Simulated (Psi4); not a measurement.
# GeCNClF (SMILES N#[C][Ge]([F])[Cl]): UBP86/def2-TZVP (density fitting, sweep point 3), part 2 of 2

Psi4 1.11. The steps go on from the part before.

## 3. The quartet

The input, run.py:

```python
import psi4

psi4.set_memory('1600 MB')
psi4.set_num_threads(1)
psi4.set_output_file('output.dat', False)

molecule = psi4.geometry("""
0 4
N      1.169800    -1.332900     1.557000
C      0.647700    -0.755000     0.707300
Ge    -0.063200     0.127200    -0.853400
F     -1.722100    -0.343000    -0.913400
Cl     0.017500     2.230100    -0.539000
units angstrom
symmetry c1
""")

psi4.set_options({
    'basis': 'def2-TZVP',
    'reference': 'uks',
    'puream': True,
    'scf_type': 'df',
    'dft_radial_points': 99,
    'dft_spherical_points': 590,
    'maxiter': 100,
})

energy_value = psi4.energy('bp86', molecule=molecule)
print(f'bp86 energy: {energy_value:.10f} Eh')
for k, v in sorted(psi4.core.scalar_variables().items()):
    print(f'{k:45s} {v:18.10f}')
```

Launch:

```console
python run.py
```

output.dat:

```text
Psi4 1.11 release

   => Loading Basis Set <=

    Name: DEF2-TZVP
    Role: ORBITAL
    Keyword: BASIS

         ---------------------------------------------------------
                                   SCF
                              UKS Reference
                        1 Threads,   1525 MiB Core
         ---------------------------------------------------------

  ==> Geometry <==

    Molecular point group: c1
    Full point group: C1

    Geometry (in Angstrom), charge = 0, multiplicity = 4:

       Center              X                  Y                   Z               Mass
    ------------   -----------------  -----------------  -----------------  -----------------
         N            1.251830632000    -1.678244999067     2.005337279894    14.003074004430
         C            0.729730632000    -1.100344999067     1.155637279894    12.000000000000
         GE           0.018830632000    -0.218144999067    -0.405062720106    73.921177761000
         F           -1.640069368000    -0.688344999067    -0.465062720106    18.998403162730
         CL           0.099530632000     1.884755000933    -0.090662720106    34.968852682000

  Running in c1 symmetry.

  Rotational constants: A =      0.12480  B =      0.06913  C =      0.04960 [cm^-1]
  Rotational constants: A =   3741.46464  B =   2072.56857  C =   1487.09486 [MHz]
  Nuclear repulsion =  409.391810612873996

  Charge       = 0
  Multiplicity = 4
  Electrons    = 71
  Nalpha       = 37
  Nbeta        = 34

  ==> Algorithm <==

  SCF Algorithm Type is DF.
  DIIS enabled.
  MOM disabled.
  Fractional occupation disabled.
  Guess Type is SAD.
  Energy threshold   = 1.00e-06
  Density threshold  = 1.00e-06
  Integral threshold = 1.00e-12

  ==> Primary Basis <==

  Basis Set: DEF2-TZVP
    Blend: DEF2-TZVP
    Number of shells: 62
    Number of basis functions: 178
    Number of Cartesian functions: 205
    Spherical Harmonics?: true
    Max angular momentum: 3

  ==> DFT Potential <==

   => LibXC <=

    Version 7.1.2

   => Composite Functional: BP86 <=

    BP86 GGA Exchange-Correlation Functional

    Deriv               =              1
    GGA                 =           TRUE
    Meta                =          FALSE

    Exchange Hybrid     =          FALSE
    MP2 Hybrid          =          FALSE

   => Exchange Functionals <=

    1.0000     XC_GGA_X_B88

   => Correlation Functionals <=

    1.0000     XC_GGA_C_P86

   => LibXC Density Thresholds  <==

    XC_GGA_C_P86:  1.00E-15
    XC_GGA_X_B88:  1.00E-15

   => Molecular Quadrature <=

    Radial Scheme          =       TREUTLER
    Pruning Scheme         =           NONE
    Nuclear Scheme         =       TREUTLER

    Blocking Scheme        =         OCTREE
    BS radius alpha        =              1
    Pruning alpha          =              1
    Radial Points          =             99
    Spherical Points       =            590
    Total Points           =         275585
    Total Blocks           =           2061
    Max Points             =            256
    Max Functions          =            163
    Weights Tolerance      =       1.00E-15

   => Loading Basis Set <=

    Name: (DEF2-TZVP AUX)
    Role: JKFIT
    Keyword: DF_BASIS_SCF

  ==> Integral Setup <==

  DFHelper Memory: AOs need 0.148 GiB; user supplied 0.183 GiB.
  SCF_SUBTYPE=INCORE selected. In-core MEM_DF algorithm will be used.
  Using in-core AOs.

  ==> MemDFJK: Density-Fitted J/K Matrices <==

    J tasked:                   Yes
    K tasked:                    No
    wK tasked:                   No
    Memory [MiB]:               187
    Algorithm:                 Core
    Schwarz Cutoff:           1E-12
    Mask sparsity (%):       7.0698
    Fitting Condition:        1E-10

   => Auxiliary Basis Set <=

  Basis Set: (DEF2-TZVP AUX)
    Blend: DEF2-UNIVERSAL-JKFIT
    Number of shells: 173
    Number of basis functions: 623
    Number of Cartesian functions: 801
    Spherical Harmonics?: true
    Max angular momentum: 5

  Cached 100.0% of DFT collocation blocks in 0.934 [GiB].

  Minimum eigenvalue in the overlap matrix is 4.5520135503E-04.
  Reciprocal condition number of the overlap matrix is 8.4090210806E-05.
    Using symmetric orthogonalization.

  ==> Pre-Iterations <==

  SCF Guess: Superposition of Atomic Densities via on-the-fly atomic UHF (no occupation information).

   -------------------------
    Irrep   Nso     Nmo
   -------------------------
     A        178     178
   -------------------------
    Total     178     178
   -------------------------

  ==> Iterations <==

                           Total Energy        Delta E     RMS |[F,P]|

   @DF-UKS iter SAD: -2726.93282025638155   -2.72693e+03   0.00000e+00
   @DF-UKS iter   1: -2727.46326597486359   -5.30446e-01   1.90730e-02 ADIIS/DIIS
   @DF-UKS iter   2: -2644.29097550349843    8.31723e+01   8.74325e-02 ADIIS/DIIS
   @DF-UKS iter   3: -2724.84356420242102   -8.05526e+01   2.19996e-02 ADIIS/DIIS
   @DF-UKS iter   4: -2727.50508717075309   -2.66152e+00   1.17870e-02 ADIIS/DIIS
   @DF-UKS iter   5: -2729.68786732546869   -2.18278e+00   4.90095e-03 ADIIS/DIIS
   @DF-UKS iter   6: -2729.50562671513853    1.82241e-01   6.33256e-03 ADIIS/DIIS
   @DF-UKS iter   7: -2729.81957106984783   -3.13944e-01   3.42949e-03 ADIIS/DIIS
   @DF-UKS iter   8: -2729.91790948374273   -9.83384e-02   2.60187e-03 ADIIS/DIIS
   @DF-UKS iter   9: -2730.06922475264491   -1.51315e-01   1.31702e-03 ADIIS/DIIS
   @DF-UKS iter  10: -2730.09805089352130   -2.88261e-02   7.13932e-04 ADIIS/DIIS
   @DF-UKS iter  11: -2730.10942370218481   -1.13728e-02   2.48670e-04 ADIIS/DIIS
   @DF-UKS iter  12: -2730.10725211550016    2.17159e-03   3.71954e-04 ADIIS/DIIS
   @DF-UKS iter  13: -2730.11119931033818   -3.94719e-03   1.41975e-04 ADIIS/DIIS
   @DF-UKS iter  14: -2730.11187861444978   -6.79304e-04   6.68437e-05 DIIS
   @DF-UKS iter  15: -2730.11208194346182   -2.03329e-04   6.16093e-05 DIIS
   @DF-UKS iter  16: -2730.11225918803575   -1.77245e-04   7.14519e-05 DIIS
   @DF-UKS iter  17: -2730.11263311030916   -3.73922e-04   4.81401e-05 DIIS
   @DF-UKS iter  18: -2730.11311112560315   -4.78015e-04   2.80009e-05 DIIS
   @DF-UKS iter  19: -2730.11316963699210   -5.85114e-05   5.17271e-05 DIIS
   @DF-UKS iter  20: -2730.11347334255424   -3.03706e-04   2.24766e-05 DIIS
   @DF-UKS iter  21: -2730.11343472242788    3.86201e-05   9.58017e-05 DIIS
   @DF-UKS iter  22: -2730.11368233643498   -2.47614e-04   2.60535e-05 DIIS
   @DF-UKS iter  23: -2730.11356914717453    1.13189e-04   7.67054e-05 DIIS
   @DF-UKS iter  24: -2730.11374090183472   -1.71755e-04   1.97540e-05 DIIS
   @DF-UKS iter  25: -2730.11376663656392   -2.57347e-05   3.76003e-06 DIIS
   @DF-UKS iter  26: -2730.11376671098242   -7.44185e-08   8.71425e-06 DIIS
   @DF-UKS iter  27: -2730.11376411383435    2.59715e-06   1.35544e-05 DIIS
   @DF-UKS iter  28: -2730.11376520556269   -1.09173e-06   1.20281e-05 DIIS
   @DF-UKS iter  29: -2730.11376868816205   -3.48260e-06   5.20781e-06 DIIS
   @DF-UKS iter  30: -2730.11376936130500   -6.73143e-07   1.29822e-06 DIIS
   @DF-UKS iter  31: -2730.11376946458995   -1.03285e-07   1.65258e-07 DIIS
  Energy and wave function converged.

  ==> Post-Iterations <==

   Electrons on quadrature grid:
      Nalpha   =   37.0000000762 ; deviation = 7.622e-08
      Nbeta    =   34.0000002789 ; deviation = 2.789e-07
      Ntotal   =   71.0000003552 ; deviation = 3.552e-07

   @Spin Contamination Metric:   4.646330534E-03
   @S^2 Expected:                3.750000000E+00
   @S^2 Observed:                3.754646331E+00
   @S   Expected:                1.500000000E+00
   @S   Observed:                1.500000000E+00

    Orbital Energies [Eh]
    ---------------------

    Alpha Occupied:

       1A   -397.260192     2A   -100.765588     3A    -49.259517
       4A    -43.873472     5A    -43.872086     6A    -43.871479
       7A    -24.286008     8A    -14.058251     9A     -9.987123
      10A     -9.230698    11A     -7.050834    12A     -7.047122
      13A     -7.043696    14A     -6.048637    15A     -4.267031
      16A     -4.263822    17A     -4.262838    18A     -1.187171
      19A     -1.174050    20A     -1.173177    21A     -1.171156
      22A     -1.169716    23A     -1.073370    24A     -0.916625
      25A     -0.804038    26A     -0.575537    27A     -0.462621
      28A     -0.429600    29A     -0.406039    30A     -0.395555
      31A     -0.384594    32A     -0.375713    33A     -0.360210
      34A     -0.347553    35A     -0.340553    36A     -0.253701
      37A     -0.124872

    Alpha Virtual:

      38A     -0.097791    39A     -0.021496    40A     -0.000607
      41A      0.006695    42A      0.067417    43A      0.103229
      44A      0.156392    45A      0.166480    46A      0.173241
      47A      0.184558    48A      0.193629    49A      0.228261
      50A      0.239185    51A      0.248172    52A      0.265739
      53A      0.278509    54A      0.311254    55A      0.315800
      56A      0.337357    57A      0.341325    58A      0.385310
      59A      0.410852    60A      0.416898    61A      0.448708
      62A      0.450493    63A      0.484838    64A      0.493325
      65A      0.528402    66A      0.563426    67A      0.578687
      68A      0.592871    69A      0.620702    70A      0.659921
      71A      0.683396    72A      0.703794    73A      0.769536
      74A      0.798852    75A      0.829945    76A      0.901991
      77A      0.935058    78A      0.936272    79A      0.955998
      80A      0.980640    81A      0.993071    82A      1.029008
      83A      1.041844    84A      1.099318    85A      1.153924
      86A      1.160298    87A      1.172929    88A      1.213946
      89A      1.249396    90A      1.252748    91A      1.313553
      92A      1.359483    93A      1.378200    94A      1.401243
      95A      1.606527    96A      1.622903    97A      1.645161
      98A      1.651636    99A      1.728041   100A      1.743327
     101A      1.765491   102A      1.772275   103A      1.908205
     104A      1.919496   105A      1.942340   106A      1.950241
     107A      1.957929   108A      1.988550   109A      2.030779
     110A      2.088748   111A      2.095200   112A      2.102784
     113A      2.161651   114A      2.180504   115A      2.234159
     116A      2.242396   117A      2.266905   118A      2.309231
     119A      2.319700   120A      2.447481   121A      2.507910
     122A      2.516423   123A      2.536839   124A      2.587850
     125A      2.649285   126A      2.666990   127A      2.699559
     128A      2.736674   129A      2.750302   130A      2.809397
     131A      2.852286   132A      2.856459   133A      2.861805
     134A      2.886050   135A      3.128770   136A      3.187031
     137A      3.218698   138A      3.254690   139A      3.289314
     140A      3.326350   141A      3.379179   142A      3.786549
     143A      3.787405   144A      3.806335   145A      3.899025
     146A      4.001476   147A      4.278134   148A      4.280971
     149A      4.431175   150A      4.432899   151A      4.627851
     152A      4.807633   153A      4.827398   154A      4.886705
     155A      5.225609   156A      5.310831   157A      5.328576
     158A      5.613843   159A      6.080606   160A      6.717799
     161A      6.718923   162A      6.722958   163A      6.732926
     164A      6.754579   165A      6.767285   166A      6.808226
     167A      8.112035   168A      8.127685   169A      8.337367
     170A      8.371394   171A      8.688449   172A     10.469161
     173A     10.477244   174A     10.770876   175A     22.202797
     176A     24.763737   177A     31.599910   178A     56.426216

    Beta Occupied:

       1A   -397.258927     2A   -100.762954     3A    -49.258814
       4A    -43.872215     5A    -43.871304     6A    -43.870457
       7A    -24.282256     8A    -14.041574     9A     -9.976200
      10A     -9.228289    11A     -7.047040    12A     -7.043002
      13A     -7.041606    14A     -6.046790    15A     -4.263992
      16A     -4.262361    17A     -4.260894    18A     -1.183026
      19A     -1.170361    20A     -1.168597    21A     -1.167743
      22A     -1.166080    23A     -1.066258    24A     -0.874014
      25A     -0.790721    26A     -0.550044    27A     -0.441361
      28A     -0.411707    29A     -0.384201    30A     -0.369644
      31A     -0.359306    32A     -0.344192    33A     -0.334711
      34A     -0.331798

    Beta Virtual:

      35A     -0.315839    36A     -0.202984    37A     -0.079878
      38A     -0.057758    39A      0.004095    40A      0.029483
      41A      0.052655    42A      0.081146    43A      0.114785
      44A      0.178822    45A      0.184149    46A      0.195765
      47A      0.199795    48A      0.216371    49A      0.241804
      50A      0.257430    51A      0.266072    52A      0.278264
      53A      0.290468    54A      0.326248    55A      0.332062
      56A      0.352704    57A      0.363050    58A      0.405558
      59A      0.427272    60A      0.444013    61A      0.463292
      62A      0.468833    63A      0.505467    64A      0.515174
      65A      0.541517    66A      0.581169    67A      0.601928
      68A      0.613631    69A      0.648621    70A      0.679513
      71A      0.700094    72A      0.730012    73A      0.788842
      74A      0.821016    75A      0.858872    76A      0.925797
      77A      0.956494    78A      0.967053    79A      0.988101
      80A      1.009378    81A      1.013856    82A      1.055951
      83A      1.082824    84A      1.126058    85A      1.181335
      86A      1.196914    87A      1.203546    88A      1.246666
      89A      1.276004    90A      1.303638    91A      1.338625
      92A      1.395246    93A      1.413298    94A      1.429073
      95A      1.632318    96A      1.638445    97A      1.658703
      98A      1.682595    99A      1.739141   100A      1.758204
     101A      1.782927   102A      1.793926   103A      1.920329
     104A      1.932869   105A      1.954870   106A      1.964259
     107A      1.971730   108A      2.002956   109A      2.045480
     110A      2.099936   111A      2.107996   112A      2.115875
     113A      2.183422   114A      2.207548   115A      2.258550
     116A      2.263791   117A      2.280102   118A      2.328701
     119A      2.369922   120A      2.469217   121A      2.547272
     122A      2.566549   123A      2.570962   124A      2.613835
     125A      2.673849   126A      2.686171   127A      2.722049
     128A      2.764473   129A      2.786406   130A      2.844032
     131A      2.866865   132A      2.914639   133A      2.919852
     134A      2.943454   135A      3.160693   136A      3.197074
     137A      3.230985   138A      3.292158   139A      3.314461
     140A      3.353648   141A      3.395515   142A      3.825855
     143A      3.853880   144A      3.855457   145A      3.907915
     146A      4.036268   147A      4.353069   148A      4.356557
     149A      4.488267   150A      4.491565   151A      4.637674
     152A      4.828201   153A      4.881279   154A      4.905031
     155A      5.257430   156A      5.340283   157A      5.384960
     158A      5.639142   159A      6.093009   160A      6.723915
     161A      6.724401   162A      6.728313   163A      6.738791
     164A      6.762516   165A      6.774749   166A      6.816800
     167A      8.120178   168A      8.136168   169A      8.349557
     170A      8.381041   171A      8.700409   172A     10.473420
     173A     10.485581   174A     10.778110   175A     22.220238
     176A     24.768586   177A     31.623231   178A     56.430955

    Final Occupation by Irrep:
              A
    DOCC [    34 ]
    SOCC [     3 ]
    NA   [    37 ]
    NB   [    34 ]

  @DF-UKS Final Energy: -2730.11376946458995

   => Energetics <=

    Nuclear Repulsion Energy =            409.3918106128739964
    One-Electron Energy =               -4608.9509901297433316
    Two-Electron Energy =                1599.8444953174403054
    DFT Exchange-Correlation Energy =    -130.3990852651608634
    Empirical Dispersion Energy =           0.0000000000000000
    VV10 Nonlocal Energy =                  0.0000000000000000
    Total Energy =                      -2730.1137694645899501

  UHF NO Occupations:
  HONO-2 :   35  A 1.0000000
  HONO-1 :   36  A 1.0000000
  HONO-0 :   37  A 1.0000000
  LUNO+0 :   38  A 0.0008209
  LUNO+1 :   39  A 0.0005278
  LUNO+2 :   40  A 0.0003119
  LUNO+3 :   41  A 0.0002098

Computation Completed

Properties will be evaluated at   0.000000,   0.000000,   0.000000 [a0]

Properties computed using the SCF density matrix

 Multipole Moments:

 ------------------------------------------------------------------------------------
     Multipole            Electronic (a.u.)      Nuclear  (a.u.)        Total (a.u.)
 ------------------------------------------------------------------------------------

 L = 1.  Multiply by 2.5417464519 to convert [e a0] to [Debye]
 Dipole X            :         -1.0276119            1.2758956            0.2482837
 Dipole Y            :         -0.4316737            0.9737854            0.5421117
 Dipole Z            :         -4.9140296            4.3130105           -0.6010191
 Magnitude           :                                                    0.8466132

 ------------------------------------------------------------------------------------

	total time  =         34 seconds =       0.57 minutes
```

On the terminal:

```text
bp86 energy: -2730.1137694646 Eh
CURRENT ENERGY                                  -2730.1137694646
CURRENT REFERENCE ENERGY                        -2730.1137694646
DD SOLVATION ENERGY                                 0.0000000000
DFT FUNCTIONAL TOTAL ENERGY                     -2730.1137694646
DFT TOTAL ENERGY                                -2730.1137694646
DFT VV10 ENERGY                                     0.0000000000
DFT XC ENERGY                                    -130.3990852652
GRID ELECTRONS ALPHA                               37.0000000762
GRID ELECTRONS BETA                                34.0000002789
GRID ELECTRONS TOTAL                               71.0000003552
NUCLEAR REPULSION ENERGY                          409.3918106129
ONE-ELECTRON ENERGY                             -4608.9509901297
PCM POLARIZATION ENERGY                             0.0000000000
PE ENERGY                                           0.0000000000
SCF ITERATION ENERGY                            -2730.1137694646
SCF ITERATIONS                                     31.0000000000
SCF TOTAL ENERGY                                -2730.1137694646
TWO-ELECTRON ENERGY                              1599.8444953174
XC GRID RADIAL POINTS                              99.0000000000
XC GRID SPHERICAL POINTS                          590.0000000000
XC GRID TOTAL POINTS                           275585.0000000000
```

Run time: 35 s. Hardware: 1 thread of Intel Xeon 6975P-C (Granite Rapids), shared host; peak memory 1.3 GiB.

## 4. Results

This closing draws on all 2 parts.

At UBP86/def2-TZVP (density fitting, sweep point 3):

| quantity | value |
| --- | --- |
| doublet: total energy | -2730.33284 Eh |
| doublet: dipole moment | 2.57 D |
| doublet: HOMO energy (highest over α and β) | -7.02 eV |
| doublet: LUMO energy (lowest over α and β) | -5.87 eV |
| doublet: ⟨S²⟩ | 0.751 |
| quartet: total energy | -2730.11377 Eh |
| quartet: dipole moment | 2.15 D |
| quartet: HOMO energy (highest over α and β) | -3.40 eV |
| quartet: ⟨S²⟩ | 3.755 |
| vertical energy of the quartet above the doublet | 5.961 eV |

What this shows: At this shape the quartet lies 5.96 eV (575 kJ/mol) above the doublet.
